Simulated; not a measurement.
# RbPrSe2: the cost of one run


2 further runs of the same task are left out: 1 that didn't finish, 1 set aside as unsound or not needed.

### 1 The system as given

It takes space group R-3m (No. 166, trigonal). Conventional cell: a = 4.351 Å, b = 4.351 Å, c = 23.667 Å, α = 90.00°, β = 90.00°, γ = 120.00°. Rb (site symmetry -3m) has 6 Se at 3.45 Å as nearest neighbours. Pr (site symmetry -3m) has 6 Se at 2.97 Å as nearest neighbours. Se (site symmetry 3m) is surrounded by 3 Pr at 2.97 Å and 3 Rb at 3.45 Å.

Coordinates:

```
CELL_PARAMETERS angstrom
2.17567 1.25612 7.88884
-2.17567 1.25612 7.88884
0.00000 -2.51225 7.88884
ATOMIC_POSITIONS crystal
Rb 0.50000 0.50000 0.50000
Pr 0.00000 0.00000 0.00000
Se 0.26630 0.26630 0.26630
Se 0.73370 0.73370 0.73370
```

At PBE, an earlier run found 1.13 GPa for this cell of 32.339 Å³/atom (6×6×6 mesh), metallic, moments in the atoms' spheres Pr 2.04; Se -0.05 μB.

The cell stays fixed from here on.

### 2 The state to be screened: PBE, no spin, no U

input.yaml reads:

```yaml
crystal:
  lattice:
    - [2.1756719722, 1.2561247988, 7.8888400278]
    - [-2.1756719722, 1.2561247988, 7.8888400278]
    - [0.0, -2.5122495976, 7.8888400278]
  atoms:
    - { symbol: Rb, position: [0.5, 0.5, 0.5] }
    - { symbol: Pr, position: [0.0, 0.0, 0.0] }
    - { symbol: Se, position: [0.2662996822, 0.2662996822, 0.2662996822] }
    - { symbol: Se, position: [0.7337003178, 0.7337003178, 0.7337003178] }
basis:
  ecutwfc: 420
  ecutrho_ratio: 4
kpoints:
  mp_grid: { grid: [4, 4, 4] }
hamiltonian:
  xc: pbe
scf:
  occupations: { method: gaussian, width: 0.05 }
  n_extra_bands: 21
output:
  forces: true
  stress: true
  eigenvalues: true
  populations: true
  hubbard: { sites: [{ species: Pr, l: f }] }
  dos: { projected: true, de: 0.02 }
  write_density: true
  write_potential: true
  elf: true
  volumetric_format: npy
```

Run with:

```sh
$ dft run input.yaml --threads 4 --pin off --max-ram 6144MiB --backend cpu --events-out ev --progress --plain --runs-dir out
```

Q: Estimate wall time and peak memory on 4 threads of Arm Neoverse V1, shared host.

About 3.2 s, with a peak of 0.52 GiB.
